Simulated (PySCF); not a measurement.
# CH5FOSi: core binding energies at several levels of theory, part 2 of 3

PySCF 2.14.0. Atoms count from 0. The steps go on from the part before.

## 6. Core-electron binding energies: PBE, X2C

What the job is given:

```
{"job": {"kind": "xps", "xc": "PBE"}, "charge": 0, "multiplicity": 1}
C     -1.403256    -0.061069    -0.665947
O     -0.151863     0.572251    -0.690250
Si     1.226380     0.007352     0.003072
F      1.775034    -1.286586    -0.807357
H     -2.178911     0.677316    -0.917453
H     -1.638263    -0.479838     0.330029
H     -1.452791    -0.879370    -1.404082
H      2.233989     1.086617    -0.095603
H      0.964890    -0.449793     1.396318
```

Method: delta-SCF UKS PBE, pcX-2 on the ionised atom, pcseg-1 elsewhere, spin-free X2C.

Standard output:

```text
ground state, core basis on atom 0 (C), 116 functions
  cycle   1  E = -505.91791340  |g| = 7.88e-01
  cycle   2  E = -505.42242735  |g| = 1.78e+00
  cycle   3  E = -506.03013965  |g| = 1.51e-01
  cycle   4  E = -506.03257491  |g| = 1.14e-01
  cycle   5  E = -506.03472320  |g| = 1.77e-02
  cycle   6  E = -506.03478060  |g| = 5.23e-03
  cycle   7  E = -506.03478732  |g| = 8.83e-04
  cycle   8  E = -506.03478687  |g| = 1.46e-04
  E(ground) = -506.03488853 Eh
hole in C 1s of atom 0
  cycle   1  E = -494.77047569  |g| = 1.51e+00
  cycle   2  E = -492.39900419  |g| = 2.53e+00
  cycle   3  E = -495.03349501  |g| = 8.04e-01
  cycle   4  E = -495.20173953  |g| = 5.49e-01
  cycle   5  E = -495.30457556  |g| = 1.15e-01
  cycle   6  E = -495.30966335  |g| = 3.32e-02
  cycle   7  E = -495.31003097  |g| = 1.54e-02
  cycle   8  E = -495.31010560  |g| = 2.80e-03
  cycle   9  E = -495.31011175  |g| = 4.09e-04
  E(ion) = -495.31024012 Eh   <S^2> = 0.7616   hole on atom = 1.000   binding energy = 291.833 eV
ground state, core basis on atom 1 (O), 116 functions
  cycle   1  E = -506.06569825  |g| = 1.15e-01
  cycle   2  E = -506.06491203  |g| = 7.70e-02
  cycle   3  E = -506.06463123  |g| = 8.77e-02
  cycle   4  E = -506.06593096  |g| = 5.40e-03
  cycle   5  E = -506.06593733  |g| = 1.67e-03
  cycle   6  E = -506.06593746  |g| = 3.28e-04
  E(ground) = -506.06596678 Eh
hole in O 1s of atom 1
  cycle   1  E = -485.48735563  |g| = 2.25e+00
  cycle   2  E = -484.70439151  |g| = 2.48e+00
  cycle   3  E = -486.23342695  |g| = 4.81e-01
  cycle   4  E = -486.25766363  |g| = 3.83e-01
  cycle   5  E = -486.30428967  |g| = 8.52e-02
  cycle   6  E = -486.30678412  |g| = 9.12e-03
  cycle   7  E = -486.30681131  |g| = 3.83e-03
  cycle   8  E = -486.30681941  |g| = 5.16e-04
  cycle   9  E = -486.30681831  |g| = 1.21e-04
  E(ion) = -486.30704324 Eh   <S^2> = 0.7565   hole on atom = 1.000   binding energy = 537.668 eV
ground state, core basis on atom 2 (Si), 127 functions
  cycle   1  E = -506.11479231  |g| = 2.78e-01
  cycle   2  E = -506.11294722  |g| = 1.32e-01
  cycle   3  E = -506.11047347  |g| = 1.70e-01
  cycle   4  E = -506.11577826  |g| = 2.41e-02
  cycle   5  E = -506.11587164  |g| = 5.43e-03
  cycle   6  E = -506.11587503  |g| = 1.06e-03
  cycle   7  E = -506.11587461  |g| = 2.24e-04
  E(ground) = -506.11611312 Eh
hole in Si 1s of atom 2
  cycle   1  E = -437.24593119  |g| = 4.41e+00
  cycle   2  E = -436.94763424  |g| = 2.49e+00
  cycle   3  E = -437.63104231  |g| = 1.22e+00
  cycle   4  E = -438.18124076  |g| = 5.87e-01
  cycle   5  E = -438.29124096  |g| = 1.88e-01
  cycle   6  E = -438.30528182  |g| = 8.45e-02
  cycle   7  E = -438.30759848  |g| = 2.77e-02
  cycle   8  E = -438.30784233  |g| = 8.64e-03
  cycle   9  E = -438.30787797  |g| = 1.28e-03
  cycle  10  E = -438.30787926  |g| = 3.01e-04
  E(ion) = -438.30806178 Eh   <S^2> = 0.7513   hole on atom = 1.000   binding energy = 1845.151 eV
hole in Si 2p of atom 2
  cycle   1  E = -501.83952965  |g| = 1.23e+00
  cycle   2  E = -501.58169249  |g| = 1.31e+00
  cycle   3  E = -502.02906962  |g| = 5.51e-01
  cycle   4  E = -502.14111389  |g| = 1.61e-01
  cycle   5  E = -502.14914696  |g| = 7.04e-02
  cycle   6  E = -502.15057318  |g| = 3.91e-02
  cycle   7  E = -502.15114341  |g| = 5.67e-03
  cycle   8  E = -502.15115661  |g| = 1.68e-03
  cycle   9  E = -502.15115824  |g| = 2.84e-04
  E(ion) = -502.15133517 Eh   <S^2> = 0.7517   hole on atom = 1.002   binding energy = 107.887 eV
  2p3/2 = 107.729 eV   2p1/2 = 108.357 eV
ground state, core basis on atom 3 (F), 116 functions
  cycle   1  E = -506.08591678  |g| = 1.40e-01
  cycle   2  E = -506.08527269  |g| = 7.74e-02
  cycle   3  E = -506.08470123  |g| = 9.83e-02
  cycle   4  E = -506.08624481  |g| = 8.92e-03
  cycle   5  E = -506.08626718  |g| = 2.55e-03
  cycle   6  E = -506.08626579  |g| = 3.81e-04
  E(ground) = -506.08614513 Eh
hole in F 1s of atom 3
  cycle   1  E = -479.78046379  |g| = 2.62e+00
  cycle   2  E = -479.46614106  |g| = 2.38e+00
  cycle   3  E = -480.55672041  |g| = 5.88e-01
  cycle   4  E = -480.46589673  |g| = 7.36e-01
  cycle   5  E = -480.68309082  |g| = 4.89e-02
  cycle   6  E = -480.68412649  |g| = 1.73e-02
  cycle   7  E = -480.68427185  |g| = 5.55e-03
  cycle   8  E = -480.68428810  |g| = 1.24e-03
  cycle   9  E = -480.68428939  |g| = 1.86e-04
  E(ion) = -480.68399735 Eh   <S^2> = 0.7541   hole on atom = 1.000   binding energy = 691.228 eV
```

It took 9.9 s on 1 thread of Arm Neoverse V1, shared host; peak memory 0.46 GiB.

Binding energies by hole, beside the orbital energy of the ground state; the difference holds orbital relaxation and, for a density functional, its self-interaction error:

```tsv
hole	stands for	environment	ΔSCF (eV; 2p as the shell's mean)	−ε (eV)	⟨S²⟩
C1s on C0	C0	methyl carbon bonded to O	291.83	270.6	0.762
O1s on O1	O1	oxygen bonded to C, Si	537.67	511.0	0.756
Si1s on Si2	Si2	silicon bonded to F, O, 2 H	1845.15	1784.7	0.751
Si2p on Si2	Si2	silicon bonded to F, O, 2 H	107.94	95.2	0.752
F1s on F3	F3	fluorine bonded to Si	691.23	660.2	0.754
```

With the spin-orbit splitting: Si2 2p3/2 107.73, 2p1/2 108.36 eV. The table gives each 2p level as the mean over the whole 2p shell (two parts 2p3/2, one part 2p1/2), which differs a little from the single hole in the log.

## 7. X-ray photoelectron lines: HF, X2C

The job, as its differences from that of step 6:

```diff
@@ -1,2 +1,2 @@
-{"job": {"kind": "xps", "xc": "PBE"}, "charge": 0, "multiplicity": 1}
+{"job": {"kind": "xps", "xc": "HF"}, "charge": 0, "multiplicity": 1}
 C     -1.403256    -0.061069    -0.665947
```

Method: delta-SCF UKS HF, pcX-2 on the ionised atom, pcseg-1 elsewhere, spin-free X2C.

Standard output:

```text
ground state, core basis on atom 0 (C), 116 functions
  cycle   1  E = -504.65494462  |g| = 6.19e-01
  cycle   2  E = -504.71938288  |g| = 3.54e-01
  cycle   3  E = -504.74093677  |g| = 5.20e-02
  cycle   4  E = -504.74168994  |g| = 1.05e-02
  cycle   5  E = -504.74172421  |g| = 2.89e-03
  cycle   6  E = -504.74172636  |g| = 8.40e-04
  cycle   7  E = -504.74172659  |g| = 2.74e-04
  E(ground) = -504.74172659 Eh
hole in C 1s of atom 0
  cycle   1  E = -493.44412118  |g| = 1.48e+00
  cycle   2  E = -493.79970852  |g| = 7.45e-01
  cycle   3  E = -493.97409295  |g| = 1.18e-01
  cycle   4  E = -493.97941763  |g| = 3.68e-02
  cycle   5  E = -493.98018993  |g| = 1.80e-02
  cycle   6  E = -493.98074856  |g| = 1.08e-02
  cycle   7  E = -493.98108651  |g| = 3.62e-03
  cycle   8  E = -493.98111716  |g| = 1.63e-03
  cycle   9  E = -493.98112069  |g| = 7.53e-04
  cycle  10  E = -493.98112178  |g| = 3.54e-04
  E(ion) = -493.98112178 Eh   <S^2> = 0.7932   hole on atom = 1.000   binding energy = 292.811 eV
ground state, core basis on atom 1 (O), 116 functions
  cycle   1  E = -504.77796578  |g| = 3.96e-02
  cycle   2  E = -504.77811351  |g| = 8.65e-03
  cycle   3  E = -504.77812406  |g| = 5.11e-03
  cycle   4  E = -504.77812820  |g| = 5.48e-04
  cycle   5  E = -504.77812834  |g| = 2.01e-04
  E(ground) = -504.77812834 Eh
hole in O 1s of atom 1
  cycle   1  E = -484.19855169  |g| = 2.21e+00
  cycle   2  E = -484.72180566  |g| = 1.16e+00
  cycle   3  E = -485.00784940  |g| = 1.04e-01
  cycle   4  E = -485.01087483  |g| = 2.18e-02
  cycle   5  E = -485.01119180  |g| = 1.26e-02
  cycle   6  E = -485.01132635  |g| = 5.14e-03
  cycle   7  E = -485.01135380  |g| = 1.52e-03
  cycle   8  E = -485.01135619  |g| = 4.89e-04
  E(ion) = -485.01135619 Eh   <S^2> = 0.7682   hole on atom = 1.000   binding energy = 537.881 eV
ground state, core basis on atom 2 (Si), 127 functions
  cycle   1  E = -504.82655515  |g| = 8.87e-02
  cycle   2  E = -504.82712030  |g| = 3.08e-02
  cycle   3  E = -504.82725727  |g| = 1.17e-02
  cycle   4  E = -504.82728331  |g| = 1.10e-03
  cycle   5  E = -504.82728375  |g| = 3.59e-04
  E(ground) = -504.82728375 Eh
hole in Si 1s of atom 2
  cycle   1  E = -435.82727187  |g| = 4.31e+00
  cycle   2  E = -436.75400065  |g| = 9.90e-01
  cycle   3  E = -436.84166539  |g| = 1.30e-01
  cycle   4  E = -436.84584988  |g| = 5.76e-02
  cycle   5  E = -436.84701022  |g| = 7.17e-03
  cycle   6  E = -436.84705756  |g| = 3.05e-03
  cycle   7  E = -436.84707034  |g| = 1.55e-03
  cycle   8  E = -436.84707441  |g| = 7.83e-04
  cycle   9  E = -436.84707545  |g| = 3.44e-04
  E(ion) = -436.84707545 Eh   <S^2> = 0.7538   hole on atom = 1.000   binding energy = 1849.836 eV
hole in Si 2p of atom 2
  cycle   1  E = -500.54550285  |g| = 1.20e+00
  cycle   2  E = -500.81325421  |g| = 3.89e-01
  cycle   3  E = -500.83878433  |g| = 6.34e-02
  cycle   4  E = -500.84002759  |g| = 2.53e-02
  cycle   5  E = -500.84031622  |g| = 6.16e-03
  cycle   6  E = -500.84036223  |g| = 3.10e-03
  cycle   7  E = -500.84037699  |g| = 1.47e-03
  cycle   8  E = -500.84038026  |g| = 6.61e-04
  cycle   9  E = -500.84038083  |g| = 2.55e-04
  E(ion) = -500.84038083 Eh   <S^2> = 0.7554   hole on atom = 1.002   binding energy = 108.489 eV
  2p3/2 = 108.272 eV   2p1/2 = 108.867 eV
ground state, core basis on atom 3 (F), 116 functions
  cycle   1  E = -504.79743655  |g| = 3.99e-02
  cycle   2  E = -504.79754684  |g| = 9.58e-03
  cycle   3  E = -504.79755831  |g| = 5.02e-03
  cycle   4  E = -504.79756209  |g| = 6.09e-04
  cycle   5  E = -504.79756229  |g| = 2.02e-04
  E(ground) = -504.79756229 Eh
hole in F 1s of atom 3
  cycle   1  E = -478.49442379  |g| = 2.56e+00
  cycle   2  E = -479.16602618  |g| = 1.15e+00
  cycle   3  E = -479.37784217  |g| = 7.75e-02
  cycle   4  E = -479.37926900  |g| = 2.00e-02
  cycle   5  E = -479.37944596  |g| = 1.13e-02
  cycle   6  E = -479.37951534  |g| = 3.18e-03
  cycle   7  E = -479.37952275  |g| = 5.54e-04
  cycle   8  E = -479.37952313  |g| = 2.42e-04
  E(ion) = -479.37952313 Eh   <S^2> = 0.7607   hole on atom = 1.000   binding energy = 691.660 eV
```

Run time: 8.4 s. Hardware: 1 thread of Arm Neoverse V1, shared host; peak memory 0.46 GiB.

Binding energies by hole, beside the orbital energy of the ground state; the difference holds orbital relaxation and, for a density functional, its self-interaction error:

```tsv
hole	stands for	environment	ΔSCF (eV; 2p as the shell's mean)	−ε (eV)	⟨S²⟩
C1s on C0	C0	methyl carbon bonded to O	292.81	307.4	0.793
O1s on O1	O1	oxygen bonded to C, Si	537.88	560.0	0.768
Si1s on Si2	Si2	silicon bonded to F, O, 2 H	1849.84	1877.6	0.754
Si2p on Si2	Si2	silicon bonded to F, O, 2 H	108.47	116.5	0.755
F1s on F3	F3	fluorine bonded to Si	691.66	715.7	0.761
```

With the spin-orbit splitting: Si2 2p3/2 108.27, 2p1/2 108.87 eV. The table gives each 2p level as the mean over the whole 2p shell (two parts 2p3/2, one part 2p1/2), which differs a little from the single hole in the log.

## 8. Core-electron binding energies: SCAN, X2C

The job, as its differences from that of step 7:

```diff
@@ -1,2 +1,2 @@
-{"job": {"kind": "xps", "xc": "HF"}, "charge": 0, "multiplicity": 1}
+{"job": {"kind": "xps", "basis": "pcX-1"}, "charge": 0, "multiplicity": 1}
 C     -1.403256    -0.061069    -0.665947
```

With the program's defaults for keys left out, this is: delta-SCF UKS SCAN, pcX-1 on the ionised atom, pcseg-1 elsewhere, spin-free X2C.

Standard output:

```text
ground state, core basis on atom 0 (C), 95 functions
  cycle   1  E = -506.22565759  |g| = 7.46e-01
  cycle   2  E = -505.95794682  |g| = 1.42e+00
  cycle   3  E = -506.32482819  |g| = 8.72e-02
  cycle   4  E = -506.32565885  |g| = 6.67e-02
  cycle   5  E = -506.32639058  |g| = 1.25e-02
  cycle   6  E = -506.32641719  |g| = 3.34e-03
  cycle   7  E = -506.32641834  |g| = 9.09e-04
  cycle   8  E = -506.32642034  |g| = 1.01e-04
  E(ground) = -506.35770652 Eh
hole in C 1s of atom 0
  cycle   1  E = -495.02563060  |g| = 1.49e+00
  cycle   2  E = -493.56372261  |g| = 2.16e+00
  cycle   3  E = -495.44844442  |g| = 5.19e-01
  cycle   4  E = -495.51052541  |g| = 3.93e-01
  cycle   5  E = -495.56280151  |g| = 9.33e-02
  cycle   6  E = -495.56588697  |g| = 2.75e-02
  cycle   7  E = -495.56613090  |g| = 1.11e-02
  cycle   8  E = -495.56617880  |g| = 2.98e-03
  cycle   9  E = -495.56619018  |g| = 1.13e-03
  cycle  10  E = -495.56619182  |g| = 3.94e-04
  E(ion) = -495.59665967 Eh   <S^2> = 0.7708   hole on atom = 1.000   binding energy = 292.823 eV
ground state, core basis on atom 1 (O), 95 functions
  cycle   1  E = -506.32903416  |g| = 4.21e-02
  cycle   2  E = -506.32877371  |g| = 4.92e-02
  cycle   3  E = -506.32939764  |g| = 6.68e-03
  cycle   4  E = -506.32939781  |g| = 6.63e-03
  cycle   5  E = -506.32940710  |g| = 3.33e-04
  E(ground) = -506.35816288 Eh
hole in O 1s of atom 1
  cycle   1  E = -485.72151976  |g| = 2.22e+00
  cycle   2  E = -485.27598880  |g| = 2.17e+00
  cycle   3  E = -486.47176366  |g| = 4.40e-01
  cycle   4  E = -486.50572421  |g| = 2.68e-01
  cycle   5  E = -486.52771534  |g| = 6.20e-02
  cycle   6  E = -486.52897024  |g| = 8.61e-03
  cycle   7  E = -486.52899403  |g| = 4.30e-03
  cycle   8  E = -486.52900252  |g| = 7.90e-04
  cycle   9  E = -486.52900267  |g| = 1.76e-04
  E(ion) = -486.55931378 Eh   <S^2> = 0.7611   hole on atom = 1.000   binding energy = 538.754 eV
ground state, core basis on atom 2 (Si), 107 functions
  cycle   1  E = -506.42726614  |g| = 1.87e-01
  cycle   2  E = -506.42703248  |g| = 6.54e-02
  cycle   3  E = -506.42660891  |g| = 7.61e-02
  cycle   4  E = -506.42756398  |g| = 1.20e-02
  cycle   5  E = -506.42758374  |g| = 2.33e-03
  cycle   6  E = -506.42758421  |g| = 4.05e-04
  E(ground) = -506.41713636 Eh
hole in Si 1s of atom 2
  cycle   1  E = -437.44631985  |g| = 4.34e+00
  cycle   2  E = -437.62863715  |g| = 2.10e+00
  cycle   3  E = -438.08920983  |g| = 9.41e-01
  cycle   4  E = -438.41352028  |g| = 4.19e-01
  cycle   5  E = -438.47133366  |g| = 1.06e-01
  cycle   6  E = -438.47538224  |g| = 5.44e-02
  cycle   7  E = -438.47625777  |g| = 2.22e-02
  cycle   8  E = -438.47642330  |g| = 5.31e-03
  cycle   9  E = -438.47643724  |g| = 1.09e-03
  cycle  10  E = -438.47643797  |g| = 1.80e-04
  E(ion) = -438.47502518 Eh   <S^2> = 0.7521   hole on atom = 1.000   binding energy = 1848.799 eV
hole in Si 2p of atom 2
  cycle   1  E = -502.11028568  |g| = 1.22e+00
  cycle   2  E = -502.05470111  |g| = 1.06e+00
  cycle   3  E = -502.33795308  |g| = 4.31e-01
  cycle   4  E = -502.40702457  |g| = 1.14e-01
  cycle   5  E = -502.41114455  |g| = 4.33e-02
  cycle   6  E = -502.41165862  |g| = 2.63e-02
  cycle   7  E = -502.41190455  |g| = 5.17e-03
  cycle   8  E = -502.41191315  |g| = 2.06e-03
  cycle   9  E = -502.41191503  |g| = 1.94e-04
  E(ion) = -502.41270139 Eh   <S^2> = 0.7519   hole on atom = 1.003   binding energy = 108.966 eV
  2p3/2 = 108.810 eV   2p1/2 = 109.436 eV
ground state, core basis on atom 3 (F), 95 functions
  cycle   1  E = -506.32340047  |g| = 4.70e-02
  cycle   2  E = -506.32343475  |g| = 3.32e-02
  cycle   3  E = -506.32359643  |g| = 2.07e-02
  cycle   4  E = -506.32367457  |g| = 4.23e-03
  cycle   5  E = -506.32367819  |g| = 8.87e-04
  cycle   6  E = -506.32367816  |g| = 2.94e-04
  E(ground) = -506.35843323 Eh
hole in F 1s of atom 3
  cycle   1  E = -479.99509236  |g| = 2.57e+00
  cycle   2  E = -479.93961996  |g| = 2.08e+00
  cycle   3  E = -480.79570475  |g| = 4.40e-01
  cycle   4  E = -480.77157322  |g| = 4.84e-01
  cycle   5  E = -480.86408413  |g| = 3.80e-02
  cycle   6  E = -480.86465803  |g| = 8.78e-03
  cycle   7  E = -480.86469359  |g| = 3.47e-03
  cycle   8  E = -480.86469830  |g| = 8.20e-04
  cycle   9  E = -480.86469971  |g| = 1.95e-04
  E(ion) = -480.90467451 Eh   <S^2> = 0.7561   hole on atom = 1.000   binding energy = 692.632 eV
```

Wall time 12 s (1 thread of Arm Neoverse V1, shared host); peak memory 0.46 GiB.

The holes in one table. −ε is the ground-state orbital energy:

```tsv
hole	stands for	environment	ΔSCF (eV; 2p as the shell's mean)	−ε (eV)	⟨S²⟩
C1s on C0	C0	methyl carbon bonded to O	292.82	275.1	0.771
O1s on O1	O1	oxygen bonded to C, Si	538.75	516.7	0.761
Si1s on Si2	Si2	silicon bonded to F, O, 2 H	1848.80	1794.9	0.752
Si2p on Si2	Si2	silicon bonded to F, O, 2 H	109.02	97.6	0.752
F1s on F3	F3	fluorine bonded to Si	692.63	665.9	0.756
```

With the spin-orbit splitting: Si2 2p3/2 108.81, 2p1/2 109.44 eV. The table gives each 2p level as the mean over the whole 2p shell (two parts 2p3/2, one part 2p1/2), which differs a little from the single hole in the log.

## 9. Core holes by ΔSCF: SCAN, X2C

The job, as its differences from that of step 8:

```diff
@@ -1,2 +1,2 @@
-{"job": {"kind": "xps", "basis": "pcX-1"}, "charge": 0, "multiplicity": 1}
+{"job": {"kind": "xps", "basis": "def2-TZVP"}, "charge": 0, "multiplicity": 1}
 C     -1.403256    -0.061069    -0.665947
```

Method: delta-SCF UKS SCAN, def2-TZVP on the ionised atom, pcseg-1 elsewhere, spin-free X2C.

Standard output:

```text
ground state, core basis on atom 0 (C), 102 functions
  cycle   1  E = -506.24473520  |g| = 7.48e-01
  cycle   2  E = -505.96444212  |g| = 1.44e+00
  cycle   3  E = -506.34486339  |g| = 9.59e-02
  cycle   4  E = -506.34590172  |g| = 7.22e-02
  cycle   5  E = -506.34676314  |g| = 1.25e-02
  cycle   6  E = -506.34678916  |g| = 3.89e-03
  cycle   7  E = -506.34679391  |g| = 9.51e-04
  cycle   8  E = -506.34679222  |g| = 1.12e-04
  E(ground) = -506.37844733 Eh
hole in C 1s of atom 0
  cycle   1  E = -495.04552310  |g| = 1.46e+00
  cycle   2  E = -493.62848204  |g| = 2.02e+00
  cycle   3  E = -495.43960952  |g| = 5.43e-01
  cycle   4  E = -495.51905815  |g| = 3.88e-01
  cycle   5  E = -495.57016077  |g| = 9.18e-02
  cycle   6  E = -495.57322978  |g| = 2.69e-02
  cycle   7  E = -495.57346541  |g| = 1.18e-02
  cycle   8  E = -495.57351994  |g| = 3.21e-03
  cycle   9  E = -495.57353180  |g| = 1.18e-03
  cycle  10  E = -495.57353408  |g| = 4.65e-04
  E(ion) = -495.60404579 Eh   <S^2> = 0.7697   hole on atom = 1.000   binding energy = 293.186 eV
ground state, core basis on atom 1 (O), 102 functions
  cycle   1  E = -506.37533122  |g| = 4.98e-02
  cycle   2  E = -506.37428874  |g| = 9.00e-02
  cycle   3  E = -506.37577104  |g| = 8.98e-03
  cycle   4  E = -506.37578500  |g| = 2.51e-03
  cycle   5  E = -506.37578559  |g| = 9.96e-04
  cycle   6  E = -506.37578681  |g| = 2.76e-04
  E(ground) = -506.40514451 Eh
hole in O 1s of atom 1
  cycle   1  E = -485.76091342  |g| = 2.14e+00
  cycle   2  E = -485.35149683  |g| = 1.96e+00
  cycle   3  E = -486.47301340  |g| = 4.98e-01
  cycle   4  E = -486.53168590  |g| = 2.62e-01
  cycle   5  E = -486.55242196  |g| = 6.98e-02
  cycle   6  E = -486.55406241  |g| = 6.95e-03
  cycle   7  E = -486.55408108  |g| = 3.95e-03
  cycle   8  E = -486.55408853  |g| = 7.30e-04
  cycle   9  E = -486.55408887  |g| = 1.73e-04
  E(ion) = -486.58466202 Eh   <S^2> = 0.7610   hole on atom = 1.000   binding energy = 539.343 eV
ground state, core basis on atom 2 (Si), 104 functions
  cycle   1  E = -506.38461060  |g| = 1.11e-01
  cycle   2  E = -506.38050111  |g| = 1.85e-01
  cycle   3  E = -506.38654968  |g| = 1.98e-02
  cycle   4  E = -506.38661547  |g| = 4.34e-03
  cycle   5  E = -506.38661772  |g| = 2.05e-03
  cycle   6  E = -506.38661896  |g| = 3.49e-04
  E(ground) = -506.37691086 Eh
hole in Si 1s of atom 2
  cycle   1  E = -437.38881328  |g| = 2.95e+00
  cycle   2  E = -437.47208241  |g| = 1.74e+00
  cycle   3  E = -437.94909854  |g| = 8.85e-01
  cycle   4  E = -438.27334020  |g| = 2.69e-01
  cycle   5  E = -438.29688571  |g| = 8.18e-02
  cycle   6  E = -438.29971196  |g| = 3.31e-02
  cycle   7  E = -438.30007859  |g| = 1.23e-02
  cycle   8  E = -438.30012577  |g| = 4.05e-03
  cycle   9  E = -438.30013307  |g| = 7.32e-04
  cycle  10  E = -438.30013350  |g| = 1.74e-04
  E(ion) = -438.29921446 Eh   <S^2> = 0.7519   hole on atom = 1.000   binding energy = 1852.488 eV
hole in Si 2p of atom 2
  cycle   1  E = -502.07182648  |g| = 1.18e+00
  cycle   2  E = -501.98724103  |g| = 1.03e+00
  cycle   3  E = -502.27802823  |g| = 4.81e-01
  cycle   4  E = -502.36557715  |g| = 1.10e-01
  cycle   5  E = -502.36979046  |g| = 3.91e-02
  cycle   6  E = -502.37017139  |g| = 2.59e-02
  cycle   7  E = -502.37041019  |g| = 5.20e-03
  cycle   8  E = -502.37042076  |g| = 1.69e-03
  cycle   9  E = -502.37042109  |g| = 2.44e-04
  E(ion) = -502.37307981 Eh   <S^2> = 0.7518   hole on atom = 1.003   binding energy = 108.950 eV
  2p3/2 = 108.794 eV   2p1/2 = 109.410 eV
ground state, core basis on atom 3 (F), 102 functions
  cycle   1  E = -506.38560157  |g| = 7.78e-02
  cycle   2  E = -506.38417436  |g| = 1.26e-01
  cycle   3  E = -506.38630927  |g| = 1.38e-02
  cycle   4  E = -506.38633764  |g| = 4.26e-03
  cycle   5  E = -506.38634130  |g| = 1.87e-03
  cycle   6  E = -506.38634182  |g| = 1.38e-04
  E(ground) = -506.42047500 Eh
hole in F 1s of atom 3
  cycle   1  E = -480.04607918  |g| = 2.46e+00
  cycle   2  E = -480.02941320  |g| = 1.84e+00
  cycle   3  E = -480.82462516  |g| = 4.73e-01
  cycle   4  E = -480.82307023  |g| = 4.58e-01
  cycle   5  E = -480.90530790  |g| = 4.39e-02
  cycle   6  E = -480.90605965  |g| = 8.16e-03
  cycle   7  E = -480.90608869  |g| = 3.51e-03
  cycle   8  E = -480.90609551  |g| = 8.55e-04
  cycle   9  E = -480.90609663  |g| = 1.82e-04
  E(ion) = -480.94614431 Eh   <S^2> = 0.7559   hole on atom = 1.000   binding energy = 693.192 eV
```

Run time: 14 s. Hardware: 1 thread of Arm Neoverse V1, shared host; peak memory 0.46 GiB.

Binding energies by hole, beside the orbital energy of the ground state; the difference holds orbital relaxation and, for a density functional, its self-interaction error:

```tsv
hole	stands for	environment	ΔSCF (eV; 2p as the shell's mean)	−ε (eV)	⟨S²⟩
C1s on C0	C0	methyl carbon bonded to O	293.19	275.2	0.770
O1s on O1	O1	oxygen bonded to C, Si	539.34	516.9	0.761
Si1s on Si2	Si2	silicon bonded to F, O, 2 H	1852.49	1795.7	0.752
Si2p on Si2	Si2	silicon bonded to F, O, 2 H	109.00	97.5	0.752
F1s on F3	F3	fluorine bonded to Si	693.19	666.4	0.756
```

With the spin-orbit splitting: Si2 2p3/2 108.79, 2p1/2 109.41 eV. The table gives each 2p level as the mean over the whole 2p shell (two parts 2p3/2, one part 2p1/2), which differs a little from the single hole in the log.

(Part 2 of 3 ends here.)
